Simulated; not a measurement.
# Si64C63 defect cell: relaxing the atoms, part 2 of 2

Aim: for Si64C63 defect cell, 2 runs in a chain (relaxing the atoms).

unnamed code; DFT PBE, scalar-relativistic, plane waves, PAW, and further levels as typed in the inputs. The steps go on from the part before.

### Step 3. Relaxing the atoms: HSE06

It takes the final geometry of step 2.

input.yaml

```yaml
crystal:
  lattice:
    - [12.3159999983, 0.0, 0.0]
    - [-6.1579999991, 10.6659688715, 0.0]
    - [0.0, 0.0, 10.08]
  atoms:
    - { symbol: Si, position: [-0.0090464927, -0.0045232464, 0.6845730521] }
    - { symbol: Si, position: [0.2545232464, -0.0045232464, 0.6845730521] }
    - { symbol: Si, position: [0.2545232464, 0.2590464927, 0.6845730521] }
    - { symbol: Si, position: [0.1666666667, 0.0833333333, 0.9494107877] }
    - { symbol: C, position: [0.0018643687, 0.0009321843, 0.5007532192] }
    - { symbol: C, position: [0.2490678157, 0.0009321843, 0.5007532192] }
    - { symbol: C, position: [0.2490678157, 0.2481356313, 0.5007532192] }
    - { symbol: C, position: [0.1655899122, 0.3320208554, 0.7504235373] }
    - { symbol: C, position: [0.1655899122, 0.8335690569, 0.7504235373] }
    - { symbol: C, position: [0.4164309431, 0.0844100878, 0.7504235373] }
    - { symbol: C, position: [0.4164309431, 0.3320208554, 0.7504235373] }
    - { symbol: C, position: [0.9179791446, 0.0844100878, 0.7504235373] }
    - { symbol: C, position: [0.9179791446, 0.8335690569, 0.7504235373] }
    - { symbol: C, position: [2.63172e-05, 1.31586e-05, -0.0013747607] }
    - { symbol: C, position: [0.2499868414, 1.31586e-05, -0.0013747607] }
    - { symbol: C, position: [0.2499868414, 0.2499736828, -0.0013747607] }
    - { symbol: Si, position: [-0.0008082718, 0.2508082718, 0.6865600775] }
    - { symbol: Si, position: [-0.0008082718, 0.7483834563, 0.6865600775] }
    - { symbol: Si, position: [0.5016165437, 0.2508082718, 0.6865600775] }
    - { symbol: Si, position: [0.082664976, 0.167335024, 0.4375122093] }
    - { symbol: Si, position: [0.082664976, 0.9153299521, 0.4375122093] }
    - { symbol: Si, position: [0.3346700479, 0.167335024, 0.4375122093] }
    - { symbol: Si, position: [0.165879392, 0.3340056192, 0.9390909942] }
    - { symbol: Si, position: [0.165879392, 0.8318737728, 0.9390909942] }
    - { symbol: Si, position: [0.4181262272, 0.084120608, 0.9390909942] }
    - { symbol: Si, position: [0.4181262272, 0.3340056192, 0.9390909942] }
    - { symbol: Si, position: [0.9159943808, 0.084120608, 0.9390909942] }
    - { symbol: Si, position: [0.9159943808, 0.8318737728, 0.9390909942] }
    - { symbol: C, position: [-7.20469e-05, 0.2500720469, 0.5003448962] }
    - { symbol: C, position: [-7.20469e-05, 0.7498559062, 0.5003448962] }
    - { symbol: C, position: [0.5001440938, 0.2500720469, 0.5003448962] }
    - { symbol: C, position: [-8.54903e-05, 0.2500854903, 0.0006913249] }
    - { symbol: C, position: [-8.54903e-05, 0.7498290194, 0.0006913249] }
    - { symbol: C, position: [0.5001709806, 0.2500854903, 0.0006913249] }
    - { symbol: Si, position: [0.2511318906, 0.5015024808, 0.6868039077] }
    - { symbol: Si, position: [0.2511318906, 0.7496294097, 0.6868039077] }
    - { symbol: Si, position: [0.5003705903, -0.0011318906, 0.6868039077] }
    - { symbol: Si, position: [0.5003705903, 0.5015024808, 0.6868039077] }
    - { symbol: Si, position: [0.7484975192, -0.0011318906, 0.6868039077] }
    - { symbol: Si, position: [0.7484975192, 0.7496294097, 0.6868039077] }
    - { symbol: Si, position: [0.3338585781, 0.4177171562, 0.4379918289] }
    - { symbol: Si, position: [0.3338585781, 0.9161414219, 0.4379918289] }
    - { symbol: Si, position: [0.8322828438, 0.9161414219, 0.4379918289] }
    - { symbol: Si, position: [0.0002170455, 0.0001085228, 0.1893035314] }
    - { symbol: Si, position: [0.2498914772, 0.0001085228, 0.1893035314] }
    - { symbol: Si, position: [0.2498914772, 0.2497829545, 0.1893035314] }
    - { symbol: C, position: [0.2498843018, 0.4998339305, 0.5003647844] }
    - { symbol: C, position: [0.2498843018, 0.7500503714, 0.5003647844] }
    - { symbol: C, position: [0.4999496286, 0.0001156982, 0.5003647844] }
    - { symbol: C, position: [0.4999496286, 0.4998339305, 0.5003647844] }
    - { symbol: C, position: [0.7501660695, 0.0001156982, 0.5003647844] }
    - { symbol: C, position: [0.7501660695, 0.7500503714, 0.5003647844] }
    - { symbol: C, position: [0.4166293701, 0.5832587402, 0.7497529498] }
    - { symbol: C, position: [0.4166293701, 0.8333706299, 0.7497529498] }
    - { symbol: C, position: [0.6667078629, 0.3333539315, 0.7497086666] }
    - { symbol: C, position: [0.6667412598, 0.8333706299, 0.7497529498] }
    - { symbol: C, position: [0.9166460685, 0.3333539315, 0.7497086666] }
    - { symbol: C, position: [0.9166460685, 0.5832921371, 0.7497086666] }
    - { symbol: C, position: [0.2500557071, 0.4999807674, 0.0006831182] }
    - { symbol: C, position: [0.2500557071, 0.7500749397, 0.0006831182] }
    - { symbol: C, position: [0.4999250603, -5.57071e-05, 0.0006831182] }
    - { symbol: C, position: [0.4999250603, 0.4999807674, 0.0006831182] }
    - { symbol: C, position: [0.7500192326, -5.57071e-05, 0.0006831182] }
    - { symbol: C, position: [0.7500192326, 0.7500749397, 0.0006831182] }
    - { symbol: C, position: [0.0832883702, 0.1667116298, 0.2494624537] }
    - { symbol: C, position: [0.0832883702, 0.9165767403, 0.2494624537] }
    - { symbol: C, position: [0.3334232597, 0.1667116298, 0.2494624537] }
    - { symbol: Si, position: [0.0830669384, 0.4169553895, 0.4376198109] }
    - { symbol: Si, position: [0.0830669384, 0.6661115489, 0.4376198109] }
    - { symbol: Si, position: [0.5838884511, 0.1669330616, 0.4376198109] }
    - { symbol: Si, position: [0.5838884511, 0.4169553895, 0.4376198109] }
    - { symbol: Si, position: [0.8330446105, 0.1669330616, 0.4376198109] }
    - { symbol: Si, position: [0.8330446105, 0.6661115489, 0.4376198109] }
    - { symbol: Si, position: [0.4167342398, 0.5834684796, 0.9384250796] }
    - { symbol: Si, position: [0.4167342398, 0.8332657602, 0.9384250796] }
    - { symbol: Si, position: [0.6671903143, 0.3335951571, 0.9382602156] }
    - { symbol: Si, position: [0.6665315204, 0.8332657602, 0.9384250796] }
    - { symbol: Si, position: [0.9164048429, 0.3335951571, 0.9382602156] }
    - { symbol: Si, position: [0.9164048429, 0.5828096857, 0.9382602156] }
    - { symbol: Si, position: [-0.0004087344, 0.2504087344, 0.1880478364] }
    - { symbol: Si, position: [-0.0004087344, 0.7491825313, 0.1880478364] }
    - { symbol: Si, position: [0.5008174687, 0.2504087344, 0.1880478364] }
    - { symbol: C, position: [0.1662283559, 0.5831141779, 0.7501148936] }
    - { symbol: C, position: [0.6668858221, 0.0837716441, 0.7501148936] }
    - { symbol: C, position: [0.6668858221, 0.5831141779, 0.7501148936] }
    - { symbol: C, position: [0.3329493155, 0.415898631, 0.2490935863] }
    - { symbol: C, position: [0.3329493155, 0.9170506845, 0.2490935863] }
    - { symbol: C, position: [0.834101369, 0.9170506845, 0.2490935863] }
    - { symbol: Si, position: [-0.000447119, 0.4997764405, 0.6873837304] }
    - { symbol: Si, position: [0.7502235595, 0.250447119, 0.6873837304] }
    - { symbol: Si, position: [0.7502235595, 0.4997764405, 0.6873837304] }
    - { symbol: Si, position: [0.1663903349, 0.5831951674, 0.9387829697] }
    - { symbol: Si, position: [0.6668048326, 0.0836096651, 0.9387829697] }
    - { symbol: Si, position: [0.6668048326, 0.5831951674, 0.9387829697] }
    - { symbol: Si, position: [0.2496216551, 0.5001279739, 0.1878960466] }
    - { symbol: Si, position: [0.2496216551, 0.7494936812, 0.1878960466] }
    - { symbol: Si, position: [0.5005063188, 0.0003783449, 0.1878960466] }
    - { symbol: Si, position: [0.5005063188, 0.5001279739, 0.1878960466] }
    - { symbol: Si, position: [0.7498720261, 0.0003783449, 0.1878960466] }
    - { symbol: Si, position: [0.7498720261, 0.7494936812, 0.1878960466] }
    - { symbol: C, position: [-3.80795e-05, 0.4999809602, 0.5006033194] }
    - { symbol: C, position: [0.7500190398, 0.2500380795, 0.5006033194] }
    - { symbol: C, position: [0.7500190398, 0.4999809602, 0.5006033194] }
    - { symbol: C, position: [-2.34387e-05, 0.4999882807, 0.0006246227] }
    - { symbol: C, position: [0.7500117193, 0.2500234387, 0.0006246227] }
    - { symbol: C, position: [0.7500117193, 0.4999882807, 0.0006246227] }
    - { symbol: C, position: [0.083274264, 0.4166880127, 0.2495815138] }
    - { symbol: C, position: [0.083274264, 0.6665862513, 0.2495815138] }
    - { symbol: C, position: [0.5834137487, 0.166725736, 0.2495815138] }
    - { symbol: C, position: [0.5834137487, 0.4166880127, 0.2495815138] }
    - { symbol: C, position: [0.8333119873, 0.166725736, 0.2495815138] }
    - { symbol: C, position: [0.8333119873, 0.6665862513, 0.2495815138] }
    - { symbol: Si, position: [0.5, 0.75, 0.6875466949] }
    - { symbol: Si, position: [0.3336489566, 0.6668244783, 0.4375375201] }
    - { symbol: Si, position: [0.5831755217, 0.6668244783, 0.4375375201] }
    - { symbol: Si, position: [0.5831755217, 0.9163510434, 0.4375375201] }
    - { symbol: C, position: [0.5, 0.75, 0.5006588523] }
    - { symbol: C, position: [0.5, 0.75, 0.0004694838] }
    - { symbol: Si, position: [0.8333333333, 0.4166666667, 0.437769622] }
    - { symbol: Si, position: [-0.000294989, 0.4998525055, 0.1878001988] }
    - { symbol: Si, position: [0.7501474945, 0.250294989, 0.1878001988] }
    - { symbol: Si, position: [0.7501474945, 0.4998525055, 0.1878001988] }
    - { symbol: C, position: [0.3334016391, 0.6667008196, 0.2494969578] }
    - { symbol: C, position: [0.5832991804, 0.6667008196, 0.2494969578] }
    - { symbol: C, position: [0.5832991804, 0.9165983609, 0.2494969578] }
    - { symbol: Si, position: [0.5, 0.75, 0.1875849764] }
    - { symbol: C, position: [0.8333333333, 0.4166666667, 0.2496261663] }
total_charge: 2
scf:
  occupations: { method: fixed }
output:
  forces: true
  stress: false
  eigenvalues: true
  efg: {}
  charged_corrections: { epsilon: [9.7, 9.7, 10.0] }
kpoints:
  mp_grid: { grid: [1, 1, 1] }
hamiltonian:
  xc: hse06
relax:
  f_tol: 0.02
  max_steps: 60
```

Launch:

```
$ dft run input.yaml --threads 8 --pin off --max-ram 18432MiB --backend cpu --events-out ev --progress --plain --runs-dir out
```

Output:

```text
Warning: RAYON_NUM_THREADS=8 ignored (pool sized by the plan → 8); use --threads N
exact exchange: scf.exx.singularity resolves to wigner_seitz, which cuts the screened interaction at the faces of the exchange supercell's Wigner-Seitz cell, so that each pair interacts once, at the shortest of its separations (the periodic images that this leaves out come, for a point-like exchange hole, to about 0.003 eV on a filled level). The cut falls within the interaction's reach, and what an exchange supercell this small leaves in the energy, the band gaps and, where it is computed, the pressure is not bounded here. The exchange supercell (the smallest cell that an SCF of this deck is solved on times the 1×1×1 mesh of the exchange sum) has its nearest image at L = 10.08 Å, 2.10 times the interaction's range 1/ω = 4.81 Å. A denser mesh of the exchange sum (kpoints.mp_grid; where a k-mesh is refused, the cell repeated along its short axes), shrinks what is left. The k-mesh (kpoints.mp_grid) can leave an error of its own, as it does under a semilocal functional: two runs of this structure under PBE, one on that k-mesh and one on a denser one or on the cell repeated (per cell), show about how large it is in the energy; in a metal the hybrid's can be larger than they show. Converge the k-mesh under the hybrid itself. See scf.exx.q_mesh
Engine: dft, x86_64-unknown-linux-gnu
Pseudopotentials: kind: paw
Pseudopotential: Si, paw, valence charge 4, recommended cutoff 420 eV (normal), Si.paw
Pseudopotential: C, paw, valence charge 4, recommended cutoff 420 eV (normal), C.paw
Functional definition: HSE06
  parameter a = 0.25
  parameter omega = 0.11/bohr
  exchange = pbe_x - a*pbe_x_sr(omega) + a*exact_x_sr(omega)
  correlation = pbe_c
davidson cushion auto → on  (no smearing: the cushion is to keep the highest requested band from converging to the state above it; pin scf.eigensolver.cushion to override)
Crystal: 127 atoms, lattice volume = 1324.130 Å³
Basis set: ecut = 420 eV, 25935 PW (Γ), exchange–correlation on 180×180×144 points (8 copies of the dense FFT grid, shifted against one another)
Bands: 380, of which v1, the nominal top of the filled ones, is band 253 counted from 1 (252 counted from 0)
Symmetry: 6 space group operations
Space group: P3m1 (ITA 156), of the structure as read, at distance tolerance 1.1e-4 Å
k-points: 1
Non-local potential: Si, projectors of the file, l = 0: 2, l = 1: 2, l = 2: 2
Non-local potential: C, projectors of the file, l = 0: 2, l = 1: 2, l = 2: 1
PAW form: soft (Blöchl's): semilocal exchange-correlation on the pseudo side does not see the compensation charge
PAW frozen core: Si, regenerated for the run's functional, and the local potential with it (the file was generated under x = pbe(κ = 0.804, μ = 0.2195149727645171), c = pbe(β = 0.06672455060314922))
PAW frozen core: C, regenerated for the run's functional, and the local potential with it (the file was generated under x = pbe(κ = 0.804, μ = 0.2195149727645171), c = pbe(β = 0.06672455060314922))
PAW one-centre angular grid: Si, 110 points (default); XC on 64 Gauss nodes
PAW one-centre angular grid: C, 110 points (default); XC on 64 Gauss nodes
Initial density: superposition of atomic densities (neutral atoms scaled as one to the charged cell's electrons: chi_scale 0, normalization atom), corrected by the library's trained network
Initial wavefunctions: pseudopotential atomic-orbital guess
Functional: x = pbe(κ = 0.804, μ = 0.2195149727645171), c = pbe(β = 0.06672455060314922), warm-up for x = pbe(κ = 0.804, μ = 0.2195149727645171) + 0.25 (exact − pbe) at short range (hse, ω = 0.20786987370883472 Å⁻¹), c = pbe(β = 0.06672455060314922); HSE06 as pw.x's `hse` composes it (authors' and Libxc's form: `xc: wpbeh`)
SCF iter   1: F=—  HF=-56540.920639 eV  |F-HF|=—  |Δ(HF+E_count)|=         —  Δρ=5.19e-3  dr2=1.99e0  ethr=1.77e-3  ⟨swp⟩=10.0  Hψ=2153  notcnv=0
preconditioner: auto → none  [insulator: Δε(μ)=2.038 eV  Ē_g=11.840 eV  n_scr=276 (ndim 8)  ℏωp=23.0 eV  f_vac=0.000]
[... 525 lines left out ...]
    - { symbol: Si, position: [0.4167396325487905, 0.8332603674512097, 0.9383522805615893] }
    - { symbol: Si, position: [0.6671899301895172, 0.3335949650947585, 0.9382268940849178] }
    - { symbol: Si, position: [0.666520734902419, 0.8332603674512093, 0.9383522805615893] }
    - { symbol: Si, position: [0.9164050349052415, 0.3335949650947585, 0.9382268940849178] }
    - { symbol: Si, position: [0.9164050349052415, 0.5828100698104829, 0.9382268940849178] }
    - { symbol: Si, position: [-0.0004018074523575721, 0.2504018074523576, 0.1880991215271551] }
    - { symbol: Si, position: [-0.0004018074523576276, 0.7491963850952846, 0.1880991215271551] }
    - { symbol: Si, position: [0.5008036149047153, 0.2504018074523576, 0.1880991215271551] }
    - { symbol: C, position: [0.16621997095946603, 0.583109985479733, 0.750049464819772] }
    - { symbol: C, position: [0.666890014520267, 0.08378002904053394, 0.750049464819772] }
    - { symbol: C, position: [0.666890014520267, 0.583109985479733, 0.750049464819772] }
    - { symbol: C, position: [0.33303516987435533, 0.4160703397487105, 0.24912904327789737] }
    - { symbol: C, position: [0.33303516987435533, 0.9169648301256449, 0.24912904327789737] }
    - { symbol: C, position: [0.8339296602512896, 0.9169648301256449, 0.24912904327789737] }
    - { symbol: Si, position: [-0.0004119518961394897, 0.49979402405193024, 0.6874126422145298] }
    - { symbol: Si, position: [0.7502059759480697, 0.2504119518961397, 0.6874126422145298] }
    - { symbol: Si, position: [0.7502059759480698, 0.4997940240519302, 0.6874126422145298] }
    - { symbol: Si, position: [0.16639253193338363, 0.5831962659666918, 0.938671108005737] }
    - { symbol: Si, position: [0.6668037340333082, 0.08360746806661636, 0.938671108005737] }
    - { symbol: Si, position: [0.6668037340333082, 0.5831962659666919, 0.938671108005737] }
    - { symbol: Si, position: [0.2496338172535578, 0.5001434622040966, 0.18786032448265605] }
    - { symbol: Si, position: [0.2496338172535578, 0.7494903550494612, 0.18786032448265605] }
    - { symbol: Si, position: [0.5005096449505388, 0.000366182746442219, 0.18786032448265605] }
    - { symbol: Si, position: [0.5005096449505388, 0.5001434622040966, 0.18786032448265605] }
    - { symbol: Si, position: [0.7498565377959032, 0.00036618274644221896, 0.18786032448265605] }
    - { symbol: Si, position: [0.7498565377959034, 0.749490355049461, 0.18786032448265605] }
    - { symbol: C, position: [-3.0228662681541785e-5, 0.4999848856686593, 0.5005520630687793] }
    - { symbol: C, position: [0.7500151143313407, 0.25003022866268154, 0.5005520630687793] }
    - { symbol: C, position: [0.7500151143313407, 0.4999848856686593, 0.5005520630687793] }
    - { symbol: C, position: [-1.4678312524551984e-5, 0.4999926608437376, 0.0005634644432919646] }
    - { symbol: C, position: [0.7500073391562623, 0.25001467831252455, 0.0005634644432919646] }
    - { symbol: C, position: [0.7500073391562623, 0.4999926608437376, 0.0005634644432919646] }
    - { symbol: C, position: [0.08329245185357712, 0.416685376475507, 0.24955924218572134] }
    - { symbol: C, position: [0.08329245185357709, 0.6666070753780698, 0.24955924218572134] }
    - { symbol: C, position: [0.58339292462193, 0.16670754814642286, 0.24955924218572134] }
    - { symbol: C, position: [0.58339292462193, 0.41668537647550713, 0.24955924218572134] }
    - { symbol: C, position: [0.8333146235244928, 0.16670754814642283, 0.24955924218572134] }
    - { symbol: C, position: [0.8333146235244928, 0.66660707537807, 0.24955924218572134] }
    - { symbol: Si, position: [0.5, 0.7499999999999999, 0.6875198606781544] }
    - { symbol: Si, position: [0.3336368600856347, 0.6668184300428174, 0.4374920353038747] }
    - { symbol: Si, position: [0.5831815699571826, 0.6668184300428173, 0.4374920353038747] }
    - { symbol: Si, position: [0.5831815699571826, 0.9163631399143651, 0.4374920353038747] }
    - { symbol: C, position: [0.5, 0.7499999999999999, 0.5005373751306268] }
    - { symbol: C, position: [0.5, 0.7499999999999999, 0.00040071907865256315] }
    - { symbol: Si, position: [0.8333333333333333, 0.4166666666666667, 0.43774020389624735] }
    - { symbol: Si, position: [-0.00029047683678662395, 0.4998547615816067, 0.1878211219279942] }
    - { symbol: Si, position: [0.7501452384183933, 0.2502904768367867, 0.1878211219279942] }
    - { symbol: Si, position: [0.7501452384183933, 0.4998547615816068, 0.1878211219279942] }
    - { symbol: C, position: [0.3333801047787659, 0.6666900523893828, 0.24943766078634594] }
    - { symbol: C, position: [0.583309947610617, 0.666690052389383, 0.24943766078634594] }
    - { symbol: C, position: [0.5833099476106172, 0.9166198952212341, 0.24943766078634594] }
    - { symbol: Si, position: [0.5, 0.7499999999999999, 0.1875883891164716] }
    - { symbol: C, position: [0.8333333333333333, 0.4166666666666667, 0.2495953180991552] }
```

Run time: 6.1 min. Hardware: 8 threads of Intel Xeon 6975P-C (Granite Rapids), shared host; peak memory 4.9 GiB.

Step by step:

```csv
step,energy from step 1 (eV/cell),largest force component (eV/Å)
1,0.0000,0.2816
2,-0.0084,0.0903
3,-0.0109,0.0349
4,-0.0112,0.0143
```

Step 1 is the start.

### Step 4. Summary of results

What follows sums up all 2 parts.

```
step  level  energy (eV)  gap on the mesh (eV)     time
   2    PBE   -56540.697                  1.67     26 s
   3  HSE06   -56581.057                  2.56  6.1 min
```

Totals of different systems or levels have different zeros; only balanced differences at one level mean anything.

**Reading.** The rows set the runs side by side; convergence of the settings was not tested in this session.
